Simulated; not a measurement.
**CH₆BGaO with the probe Na+: a probe moved round a molecule**

How does the energy of CH₆BGaO (SMILES BC[O][GaH2]) with the probe Na+ change over two coordinates at once? A grid of runs gives the map.

Method: RHF/def2-SVP; program: unnamed code.

### Step 1. Starting geometry

10 atoms, charge 0, spin multiplicity 1.

Atoms are counted from 1 here; the program's logs count them from 0.

Bond lengths: B1–C2 1.552 Å, B1–H5 1.220 Å, B1–H6 1.218 Å, C2–O3 1.412 Å, C2–H7 1.134 Å, C2–H8 1.119 Å, O3–Ga4 1.810 Å, Ga4–H9 1.578 Å, Ga4–H10 1.566 Å. Angles: C2–B1–H5 121.6°, C2–B1–H6 118.6°, H5–B1–H6 119.6°, B1–C2–O3 121.3°, B1–C2–H7 98.4°, B1–C2–H8 112.1°, O3–C2–H7 108.8°, O3–C2–H8 112.0°, H7–C2–H8 101.3°, C2–O3–Ga4 122.6°, O3–Ga4–H9 116.6°, O3–Ga4–H10 112.1°, H9–Ga4–H10 131.2°.

Coordinates:

| atom | x (Å) | y (Å) | z (Å) |
| --- | --- | --- | --- |
| B1 | -0.3978 | 1.4501 | 0.0924 |
| C2 | -0.9646 | 0.0627 | -0.3121 |
| O3 | -0.4101 | -1.1324 | 0.1950 |
| Ga4 | 1.3739 | -1.4323 | 0.2554 |
| H5 | 0.4334 | 1.5675 | 0.9772 |
| H6 | -0.8679 | 2.4469 | -0.4270 |
| H7 | -2.0130 | 0.1839 | 0.1037 |
| H8 | -1.1709 | -0.0042 | -1.4103 |
| H9 | 2.2943 | -0.3671 | -0.4569 |
| H10 | 1.7226 | -2.7752 | 0.9825 |

This geometry comes from a loose relaxation at PBE in a small basis, which is not shown.

### Step 2. The minimum at this level

Input file input.yaml:

```yaml
crystal:
  periodic: [false, false, false]
  atoms:
    - { symbol: B, position_ang: [-0.397757, 1.450116, 0.092388] }
    - { symbol: C, position_ang: [-0.964635, 0.062679, -0.312068] }
    - { symbol: O, position_ang: [-0.410052, -1.132358, 0.195012] }
    - { symbol: Ga, position_ang: [1.373928, -1.432304, 0.255443] }
    - { symbol: H, position_ang: [0.433425, 1.567512, 0.977194] }
    - { symbol: H, position_ang: [-0.867879, 2.446947, -0.427019] }
    - { symbol: H, position_ang: [-2.012963, 0.183907, 0.103737] }
    - { symbol: H, position_ang: [-1.17095, -0.004207, -1.410316] }
    - { symbol: H, position_ang: [2.294328, -0.367085, -0.456852] }
    - { symbol: H, position_ang: [1.722555, -2.775208, 0.982501] }
basis:
  gaussian: { orbitals: def2-SVP }
hamiltonian:
  xc: hf
output:
  forces: true
relax:
  f_tol: 0.003
  max_steps: 120
```

Run with:

```bash
$ dft run input.yaml --threads 1 --pin off --max-ram 2560MiB --backend cpu --events-out ev --progress --plain --runs-dir out
```

Standard output:

```text
Warning: RAYON_NUM_THREADS=1 ignored (pool sized by the plan → 1); use --threads N
The last accepted step is kept in <dir> (removed where the run ends without a failure and the disk answers)
Engine: dft, aarch64-unknown-linux-gnu
Functional definition: HF
  exchange = exact_x
  correlation = 0
1137 factors; integrals over basis functions are off by at most 3.9e-4 eV
mean field evaluation 1: about -56154.9773 eV, gradient 3.4e1 eV
mean field evaluation 2: about -56155.0684 eV, gradient 3.4e1 eV
mean field evaluation 4: about -56158.0506 eV, gradient 3.7e0 eV
mean field evaluation 8: about -56158.1052 eV, gradient 2.1e-1 eV
mean field -56158.10545845 eV, -2063.7723102672 hartree, gradient 2.0e-5 eV, S^2 0.000000; 0 other end points of the search recorded, 0 dependent functions left out
the calculation of the forces begins
reference -56158.10545845 eV, -2063.7723102672 hartree; 28, 28 occupied and 76, 76 virtual orbitals, 1137 factors
relax step   1: F+E_penalty+E_count = -56158.10545845 eV  Δ(F+E_penalty+E_count) = +0.000e0 eV  max|allowed force component| = 1.186e0 eV/Å  Δτ_max = 0.0000 Å  (35 SCF iters, accepted)
these checks for a lower state are left out or cut short: starts, cluster_reference, orbital_swaps, neighbouring_geometries, increment
1137 factors; integrals over basis functions are off by at most 3.5e-4 eV
mean field evaluation 16: about -56158.1785 eV, gradient 7.7e-4 eV
mean field -56158.17851011 eV, -2063.7749948661 hartree, gradient 3.7e-5 eV, S^2 0.000000; 0 other end points of the search recorded, 0 dependent functions left out
the calculation of the forces begins
reference -56158.17851011 eV, -2063.7749948661 hartree; 28, 28 occupied and 76, 76 virtual orbitals, 1137 factors
relax step   2: F+E_penalty+E_count = -56158.17851011 eV  Δ(F+E_penalty+E_count) = -7.305e-2 eV  max|allowed force component| = 5.096e-1 eV/Å  Δτ_max = 0.0631 Å  (34 SCF iters, accepted)
these checks for a lower state are left out or cut short: starts, cluster_reference, orbital_swaps, neighbouring_geometries, increment
1137 factors; integrals over basis functions are off by at most 3.3e-4 eV
mean field -56158.19863549 eV, -2063.7757344601 hartree, gradient 3.6e-5 eV, S^2 0.000000; 0 other end points of the search recorded, 0 dependent functions left out
the calculation of the forces begins
reference -56158.19863549 eV, -2063.7757344601 hartree; 28, 28 occupied and 76, 76 virtual orbitals, 1137 factors
relax step   3: F+E_penalty+E_count = -56158.19863549 eV  Δ(F+E_penalty+E_count) = -2.013e-2 eV  max|allowed force component| = 1.125e-1 eV/Å  Δτ_max = 0.0459 Å  (36 SCF iters, accepted)
[... from here on, the SCF cycles and remarks between the steps are left out ...]
relax step   4: F+E_penalty+E_count = -56158.20212230 eV  Δ(F+E_penalty+E_count) = -3.487e-3 eV  max|allowed force component| = 2.170e-1 eV/Å  Δτ_max = 0.0817 Å  (34 SCF iters, accepted)
relax step   5: F+E_penalty+E_count = -56158.20859590 eV  Δ(F+E_penalty+E_count) = -6.474e-3 eV  max|allowed force component| = 8.505e-2 eV/Å  Δτ_max = 0.0331 Å  (35 SCF iters, accepted)
relax step   6: F+E_penalty+E_count = -56158.21519359 eV  Δ(F+E_penalty+E_count) = -6.598e-3 eV  max|allowed force component| = 8.735e-2 eV/Å  Δτ_max = 0.2000 Å  (34 SCF iters, accepted)
relax step   7: F+E_penalty+E_count = -56158.21886251 eV  Δ(F+E_penalty+E_count) = -3.669e-3 eV  max|allowed force component| = 6.671e-2 eV/Å  Δτ_max = 0.0564 Å  (34 SCF iters, accepted)
relax step   8: F+E_penalty+E_count = -56158.21932213 eV  Δ(F+E_penalty+E_count) = -4.596e-4 eV  max|allowed force component| = 3.400e-2 eV/Å  Δτ_max = 0.0238 Å  (36 SCF iters, accepted)
relax step   9: F+E_penalty+E_count = -56158.21934389 eV  Δ(F+E_penalty+E_count) = -2.176e-5 eV  max|allowed force component| = 1.061e-1 eV/Å  Δτ_max = 0.0155 Å  (36 SCF iters, accepted)
relax step  10: F+E_penalty+E_count = -56158.21953139 eV  Δ(F+E_penalty+E_count) = -1.875e-4 eV  max|allowed force component| = 6.774e-2 eV/Å  Δτ_max = 0.0285 Å  (35 SCF iters, accepted)
relax step  11: F+E_penalty+E_count = -56158.22058409 eV  Δ(F+E_penalty+E_count) = -1.053e-3 eV  max|allowed force component| = 3.310e-2 eV/Å  Δτ_max = 0.0509 Å  (35 SCF iters, accepted)
relax step  12: F+E_penalty+E_count = -56158.22099425 eV  Δ(F+E_penalty+E_count) = -4.102e-4 eV  max|allowed force component| = 1.766e-2 eV/Å  Δτ_max = 0.0389 Å  (36 SCF iters, accepted)
relax step  13: F+E_penalty+E_count = -56158.22120089 eV  Δ(F+E_penalty+E_count) = -2.066e-4 eV  max|allowed force component| = 2.664e-2 eV/Å  Δτ_max = 0.0499 Å  (35 SCF iters, accepted)
relax step  14: F+E_penalty+E_count = -56158.22106117 eV  Δ(F+E_penalty+E_count) = +1.397e-4 eV  max|allowed force component| = 6.335e-2 eV/Å  Δτ_max = 0.0679 Å  (36 SCF iters, rejected (line search))
relax step  15: F+E_penalty+E_count = -56158.22133129 eV  Δ(F+E_penalty+E_count) = -1.304e-4 eV  max|allowed force component| = 1.965e-2 eV/Å  Δτ_max = 0.0334 Å  (36 SCF iters, accepted)
relax step  16: F+E_penalty+E_count = -56158.22137794 eV  Δ(F+E_penalty+E_count) = -4.665e-5 eV  max|allowed force component| = 3.931e-2 eV/Å  Δτ_max = 0.0573 Å  (36 SCF iters, accepted)
relax step  17: F+E_penalty+E_count = -56158.22144265 eV  Δ(F+E_penalty+E_count) = -6.472e-5 eV  max|allowed force component| = 2.651e-2 eV/Å  Δτ_max = 0.0140 Å  (36 SCF iters, accepted)
relax step  18: F+E_penalty+E_count = -56158.22149666 eV  Δ(F+E_penalty+E_count) = -5.400e-5 eV  max|allowed force component| = 1.857e-2 eV/Å  Δτ_max = 0.0058 Å  (27 SCF iters, accepted)
relax step  19: F+E_penalty+E_count = -56158.22156126 eV  Δ(F+E_penalty+E_count) = -6.460e-5 eV  max|allowed force component| = 1.390e-2 eV/Å  Δτ_max = 0.0119 Å  (27 SCF iters, accepted)
relax step  20: F+E_penalty+E_count = -56158.22164671 eV  Δ(F+E_penalty+E_count) = -8.545e-5 eV  max|allowed force component| = 1.531e-2 eV/Å  Δτ_max = 0.0408 Å  (36 SCF iters, accepted)
relax step  21: F+E_penalty+E_count = -56158.22170651 eV  Δ(F+E_penalty+E_count) = -5.980e-5 eV  max|allowed force component| = 3.208e-2 eV/Å  Δτ_max = 0.0610 Å  (36 SCF iters, accepted)
relax step  22: F+E_penalty+E_count = -56158.22174270 eV  Δ(F+E_penalty+E_count) = -3.618e-5 eV  max|allowed force component| = 2.750e-2 eV/Å  Δτ_max = 0.0032 Å  (26 SCF iters, accepted)
relax step  23: F+E_penalty+E_count = -56158.22180065 eV  Δ(F+E_penalty+E_count) = -5.796e-5 eV  max|allowed force component| = 2.918e-2 eV/Å  Δτ_max = 0.0284 Å  (35 SCF iters, accepted)
relax step  24: F+E_penalty+E_count = -56158.22188389 eV  Δ(F+E_penalty+E_count) = -8.323e-5 eV  max|allowed force component| = 1.763e-2 eV/Å  Δτ_max = 0.0358 Å  (35 SCF iters, accepted)
relax step  25: F+E_penalty+E_count = -56158.22191469 eV  Δ(F+E_penalty+E_count) = -3.081e-5 eV  max|allowed force component| = 2.942e-2 eV/Å  Δτ_max = 0.0368 Å  (36 SCF iters, accepted)
relax step  26: F+E_penalty+E_count = -56158.22196960 eV  Δ(F+E_penalty+E_count) = -5.491e-5 eV  max|allowed force component| = 3.201e-2 eV/Å  Δτ_max = 0.0331 Å  (35 SCF iters, accepted)
relax step  27: F+E_penalty+E_count = -56158.22204579 eV  Δ(F+E_penalty+E_count) = -7.619e-5 eV  max|allowed force component| = 2.520e-2 eV/Å  Δτ_max = 0.0132 Å  (27 SCF iters, accepted)
relax step  28: F+E_penalty+E_count = -56158.22230611 eV  Δ(F+E_penalty+E_count) = -2.603e-4 eV  max|allowed force component| = 6.285e-2 eV/Å  Δτ_max = 0.1086 Å  (34 SCF iters, accepted)
relax step  29: F+E_penalty+E_count = -56158.22246364 eV  Δ(F+E_penalty+E_count) = -1.575e-4 eV  max|allowed force component| = 5.853e-2 eV/Å  Δτ_max = 0.0117 Å  (27 SCF iters, accepted)
relax step  30: F+E_penalty+E_count = -56158.22306979 eV  Δ(F+E_penalty+E_count) = -6.061e-4 eV  max|allowed force component| = 3.876e-2 eV/Å  Δτ_max = 0.0881 Å  (36 SCF iters, accepted)
relax step  31: F+E_penalty+E_count = -56158.22329321 eV  Δ(F+E_penalty+E_count) = -2.234e-4 eV  max|allowed force component| = 7.318e-2 eV/Å  Δτ_max = 0.1028 Å  (34 SCF iters, accepted)
relax step  32: F+E_penalty+E_count = -56158.22317984 eV  Δ(F+E_penalty+E_count) = +1.134e-4 eV  max|allowed force component| = 7.528e-2 eV/Å  Δτ_max = 0.0282 Å  (36 SCF iters, rejected (line search))
relax step  33: F+E_penalty+E_count = -56158.22374630 eV  Δ(F+E_penalty+E_count) = -4.531e-4 eV  max|allowed force component| = 4.254e-2 eV/Å  Δτ_max = 0.0101 Å  (27 SCF iters, accepted)
relax step  34: F+E_penalty+E_count = -56158.22379156 eV  Δ(F+E_penalty+E_count) = -4.526e-5 eV  max|allowed force component| = 3.093e-2 eV/Å  Δτ_max = 0.0091 Å  (27 SCF iters, accepted)
relax step  35: F+E_penalty+E_count = -56158.22415268 eV  Δ(F+E_penalty+E_count) = -3.611e-4 eV  max|allowed force component| = 4.151e-2 eV/Å  Δτ_max = 0.0555 Å  (36 SCF iters, accepted)
relax step  36: F+E_penalty+E_count = -56158.22405940 eV  Δ(F+E_penalty+E_count) = +9.327e-5 eV  max|allowed force component| = 1.274e-1 eV/Å  Δτ_max = 0.1387 Å  (34 SCF iters, rejected (line search))
relax step  37: F+E_penalty+E_count = -56158.22475988 eV  Δ(F+E_penalty+E_count) = -6.072e-4 eV  max|allowed force component| = 3.393e-2 eV/Å  Δτ_max = 0.0660 Å  (35 SCF iters, accepted)
relax step  38: F+E_penalty+E_count = -56158.22511512 eV  Δ(F+E_penalty+E_count) = -3.552e-4 eV  max|allowed force component| = 5.819e-2 eV/Å  Δτ_max = 0.0984 Å  (34 SCF iters, accepted)
relax step  39: F+E_penalty+E_count = -56158.22389965 eV  Δ(F+E_penalty+E_count) = +1.215e-3 eV  max|allowed force component| = 1.328e-1 eV/Å  Δτ_max = 0.0988 Å  (34 SCF iters, rejected (line search))
relax step  40: F+E_penalty+E_count = -56158.22548456 eV  Δ(F+E_penalty+E_count) = -3.694e-4 eV  max|allowed force component| = 3.779e-2 eV/Å  Δτ_max = 0.0148 Å  (37 SCF iters, accepted)
relax step  41: F+E_penalty+E_count = -56158.22504409 eV  Δ(F+E_penalty+E_count) = +4.405e-4 eV  max|allowed force component| = 1.022e-1 eV/Å  Δτ_max = 0.0387 Å  (35 SCF iters, rejected (line search))
relax step  42: F+E_penalty+E_count = -56158.22573578 eV  Δ(F+E_penalty+E_count) = -2.512e-4 eV  max|allowed force component| = 2.500e-2 eV/Å  Δτ_max = 0.0185 Å  (27 SCF iters, accepted)
relax step  43: F+E_penalty+E_count = -56158.22591743 eV  Δ(F+E_penalty+E_count) = -1.817e-4 eV  max|allowed force component| = 3.484e-2 eV/Å  Δτ_max = 0.0365 Å  (36 SCF iters, accepted)
relax step  44: F+E_penalty+E_count = -56158.22611985 eV  Δ(F+E_penalty+E_count) = -2.024e-4 eV  max|allowed force component| = 3.845e-2 eV/Å  Δτ_max = 0.0550 Å  (36 SCF iters, accepted)
relax step  45: F+E_penalty+E_count = -56158.22622944 eV  Δ(F+E_penalty+E_count) = -1.096e-4 eV  max|allowed force component| = 4.503e-2 eV/Å  Δτ_max = 0.0597 Å  (35 SCF iters, accepted)
relax step  46: F+E_penalty+E_count = -56158.22629851 eV  Δ(F+E_penalty+E_count) = -6.907e-5 eV  max|allowed force component| = 2.753e-2 eV/Å  Δτ_max = 0.0090 Å  (28 SCF iters, accepted)
relax step  47: F+E_penalty+E_count = -56158.22625058 eV  Δ(F+E_penalty+E_count) = +4.793e-5 eV  max|allowed force component| = 4.113e-2 eV/Å  Δτ_max = 0.0201 Å  (29 SCF iters, rejected (line search))
relax step  48: F+E_penalty+E_count = -56158.22635561 eV  Δ(F+E_penalty+E_count) = -5.711e-5 eV  max|allowed force component| = 1.914e-2 eV/Å  Δτ_max = 0.0097 Å  (29 SCF iters, accepted)
relax step  49: F+E_penalty+E_count = -56158.22637713 eV  Δ(F+E_penalty+E_count) = -2.151e-5 eV  max|allowed force component| = 1.319e-2 eV/Å  Δτ_max = 0.0240 Å  (36 SCF iters, accepted)
relax step  50: F+E_penalty+E_count = -56158.22639798 eV  Δ(F+E_penalty+E_count) = -2.085e-5 eV  max|allowed force component| = 5.949e-3 eV/Å  Δτ_max = 0.0028 Å  (26 SCF iters, accepted)
relax step  51: F+E_penalty+E_count = -56158.22640394 eV  Δ(F+E_penalty+E_count) = -5.962e-6 eV  max|allowed force component| = 9.895e-3 eV/Å  Δτ_max = 0.0046 Å  (26 SCF iters, accepted)
relax step  52: F+E_penalty+E_count = -56158.22641188 eV  Δ(F+E_penalty+E_count) = -7.937e-6 eV  max|allowed force component| = 1.270e-3 eV/Å  Δτ_max = 0.0034 Å  (27 SCF iters, accepted)
relax step  53: F+E_penalty+E_count = -56158.22641407 eV  Δ(F+E_penalty+E_count) = -2.190e-6 eV  max|allowed force component| = 1.488e-3 eV/Å  Δτ_max = 0.0047 Å  (27 SCF iters, accepted)
relax step  54: F+E_penalty+E_count = -56158.22641428 eV  Δ(F+E_penalty+E_count) = -2.101e-7 eV  max|allowed force component| = 3.481e-3 eV/Å  Δτ_max = 0.0133 Å  (27 SCF iters, accepted)
these checks for a lower state are left out or cut short: starts, cluster_reference, orbital_swaps, neighbouring_geometries, increment
1137 factors; integrals over basis functions are off by at most 4.1e-4 eV
mean field -56158.22641632 eV, -2063.7767553866 hartree, gradient 5.0e-5 eV, S^2 0.000000; 0 other end points of the search recorded, 0 dependent functions left out
the calculation of the forces begins
reference -56158.22641632 eV, -2063.7767553866 hartree; 28, 28 occupied and 76, 76 virtual orbitals, 1137 factors
relax step  55: F+E_penalty+E_count = -56158.22641632 eV  Δ(F+E_penalty+E_count) = -2.037e-6 eV  max|allowed force component| = 1.446e-3 eV/Å  Δτ_max = 0.0006 Å  (21 SCF iters, accepted)
1137 factors; integrals over basis functions are off by at most 4.1e-4 eV
mean field evaluation 384: about -56158.2264 eV, gradient 1.7e-5 eV
mean field -56158.22641632 eV, -2063.7767553866 hartree, gradient 5.0e-5 eV, S^2 0.000000; 1 other end points of the search recorded, 0 dependent functions left out
the calculation of the forces begins
reference -56158.22641632 eV, -2063.7767553866 hartree; 28, 28 occupied and 76, 76 virtual orbitals, 1137 factors
Total energy: -56158.22641632 eV, -2063.7767553866 hartree
Atom 0 at    -0.790616     1.717372     0.332728 Å, force    -0.000702    -0.000450     0.001336 eV/Å
Atom 1 at    -0.683170     0.262272    -0.254924 Å, force     0.000195    -0.000190     0.001446 eV/Å
Atom 2 at     0.041332    -0.646137     0.513802 Å, force     0.000442    -0.000139    -0.000922 eV/Å
Atom 3 at     1.355527    -1.762468     0.107840 Å, force     0.000064     0.001064    -0.000905 eV/Å
Atom 4 at    -0.218546     2.048672     1.333646 Å, force    -0.000137    -0.000227    -0.001264 eV/Å
Atom 5 at    -1.462570     2.520703    -0.259428 Å, force     0.000530     0.000009    -0.000276 eV/Å
Atom 6 at    -1.709894    -0.104886    -0.406520 Å, force     0.000206     0.000333    -0.000321 eV/Å
Atom 7 at    -0.282722     0.361610    -1.279256 Å, force     0.000116    -0.000087    -0.000252 eV/Å
Atom 8 at     1.897801    -1.729048    -1.366117 Å, force    -0.000648    -0.000206     0.001446 eV/Å
Atom 9 at     1.852858    -2.668092     1.278248 Å, force    -0.000067    -0.000106    -0.000287 eV/Å
Dipole moment:     0.082476    -0.093420    -0.245903 e Å
```

Run time: 2.1 min. Hardware: 1 thread of Arm Neoverse V2, shared host; peak memory 0.21 GiB.

The steps of the relaxation: (not every step is listed)

| step | energy from step 1 (eV) | largest force component (eV/Å) |
| --- | --- | --- |
| 1 | 0.0000 | 1.1855 |
| 2 | -0.0731 | 0.5096 |
| 3 | -0.0932 | 0.1125 |
| 4 | -0.0967 | 0.2170 |
| 5 | -0.1031 | 0.0850 |
| 6 | -0.1097 | 0.0874 |
| 7 | -0.1134 | 0.0667 |
| 8 | -0.1139 | 0.0340 |
| 9 | -0.1139 | 0.1061 |
| 13 | -0.1157 | 0.0266 |
| 17 | -0.1160 | 0.0265 |
| 21 | -0.1162 | 0.0321 |
| 25 | -0.1165 | 0.0294 |
| 29 | -0.1170 | 0.0585 |
| 33 | -0.1183 | 0.0425 |
| 37 | -0.1193 | 0.0339 |
| 41 | -0.1196 | 0.1022 |
| 45 | -0.1208 | 0.0450 |
| 49 | -0.1209 | 0.0132 |
| 50 | -0.1209 | 0.0059 |
| 51 | -0.1209 | 0.0099 |
| 52 | -0.1210 | 0.0013 |
| 53 | -0.1210 | 0.0015 |
| 54 | -0.1210 | 0.0035 |
| 55 | -0.1210 | 0.0014 |

Close pairs (by a distance rule), those that changed most:

| bond | before (Å) | after (Å) | change (Å) |
| --- | --- | --- | --- |
| O3–Ga4 | 1.810 | 1.771 | -0.039 |
| C2–H7 | 1.134 | 1.101 | -0.033 |
| B1–C2 | 1.552 | 1.573 | +0.021 |
| B1–H5 | 1.220 | 1.200 | -0.020 |
| C2–O3 | 1.412 | 1.393 | -0.018 |
| B1–H6 | 1.218 | 1.203 | -0.015 |
| C2–H8 | 1.119 | 1.104 | -0.015 |
| Ga4–H9 | 1.578 | 1.571 | -0.007 |

### Step 3. Setting up the map

The probe is moved over a plane parallel to the molecule's main plane, 4.35 Å above it (x and y are the axes of that plane, centred on the molecule).

- x of the probe's Na atom: 17 values from −4.48 to 4.48 Å
- y of the probe's Na atom: 11 values from −2.80 to 2.80 Å

Nothing else is relaxed (molecule and probe rigid). Energies count from molecule and probe far apart, each relaxed in its own basis (no counterpoise correction). Points are written as (first, second).

The probe Na+ moves over a plane: parallel to the molecule's main plane, 4.35 Å above it. The molecule is turned into the frame of its main axes, as the inputs below show.

Of the runs on the grid, 3 are shown in the steps below; the others differ only in the two coordinates.

### Step 4. The run at (−2.80 Å, −0.56 Å)

Input file input.yaml:

```yaml
crystal:
  periodic: [false, false, false]
  atoms:
    - { symbol: B, position_ang: [1.951058, 0.36464, 0.097856] }
    - { symbol: C, position_ang: [0.670849, -0.549278, 0.101604] }
    - { symbol: O, position_ang: [-0.485506, 0.031202, -0.415053] }
    - { symbol: Ga, position_ang: [-2.136401, 0.153436, 0.215593] }
    - { symbol: H, position_ang: [1.918516, 1.512621, -0.248469] }
    - { symbol: H, position_ang: [2.990608, -0.112755, 0.470605] }
    - { symbol: H, position_ang: [0.919952, -1.461871, -0.461488] }
    - { symbol: H, position_ang: [0.537059, -0.90518, 1.138386] }
    - { symbol: H, position_ang: [-2.402463, -0.42628, 1.651165] }
    - { symbol: H, position_ang: [-3.167161, 0.845645, -0.730837] }
    - { symbol: Na, position_ang: [-2.8, -0.56, 4.35] }
total_charge: 1
basis:
  gaussian: { orbitals: def2-SVP }
hamiltonian:
  xc: hf
output:
  forces: true
```

Run with:

```bash
$ dft run input.yaml --threads 1 --pin off --max-ram 2560MiB --backend cpu --events-out ev --progress --plain --runs-dir out
```

Standard output, shortened:

```text
Warning: RAYON_NUM_THREADS=1 ignored (pool sized by the plan → 1); use --threads N
[...]
[... 1 set-up line as earlier in the session ...]
[...]
1187 factors; integrals over basis functions are off by at most 1.1e-3 eV
[...]
mean field -60556.19932349 eV, -2225.3992786721 hartree, gradient 1.8e-5 eV, S^2 0.000000; 0 other end points of the search recorded, 0 dependent functions left out
[...]
reference -60556.19932349 eV, -2225.3992786721 hartree; 33, 33 occupied and 86, 86 virtual orbitals, 1187 factors
Total energy: -60556.19932349 eV, -2225.3992786721 hartree
Atom 0 at     1.951058     0.364640     0.097856 Å, force     0.220904     0.102078    -0.083370 eV/Å
Atom 1 at     0.670849    -0.549278     0.101604 Å, force     0.213430    -0.171742    -0.021670 eV/Å
Atom 2 at    -0.485506     0.031202    -0.415053 Å, force    -0.602492    -0.027187     0.463775 eV/Å
Atom 3 at    -2.136401     0.153436     0.215593 Å, force     0.439190     0.328531    -1.258866 eV/Å
Atom 4 at     1.918516     1.512621    -0.248469 Å, force    -0.042111    -0.044152     0.028227 eV/Å
Atom 5 at     2.990608    -0.112755     0.470605 Å, force    -0.086822     0.001688     0.013687 eV/Å
Atom 6 at     0.919952    -1.461871    -0.461488 Å, force    -0.038340     0.064763     0.015319 eV/Å
Atom 7 at     0.537059    -0.905180     1.138386 Å, force    -0.013987    -0.019441     0.044879 eV/Å
Atom 8 at    -2.402463    -0.426280     1.651165 Å, force    -0.079788    -0.110458     0.724894 eV/Å
Atom 9 at    -3.167161     0.845645    -0.730837 Å, force    -0.035559    -0.105606     0.297255 eV/Å
Atom 10 at    -2.800000    -0.560000     4.350000 Å, force     0.025577    -0.018475    -0.224128 eV/Å
Dipole moment:    -1.484910    -0.578253     3.390017 e Å
```

Run time: 2.5 s. Hardware: 1 thread of Arm Neoverse V2, shared host; peak memory 0.24 GiB.

That is −1996 cm⁻¹ from the zero.

[end of part 1 of 2]
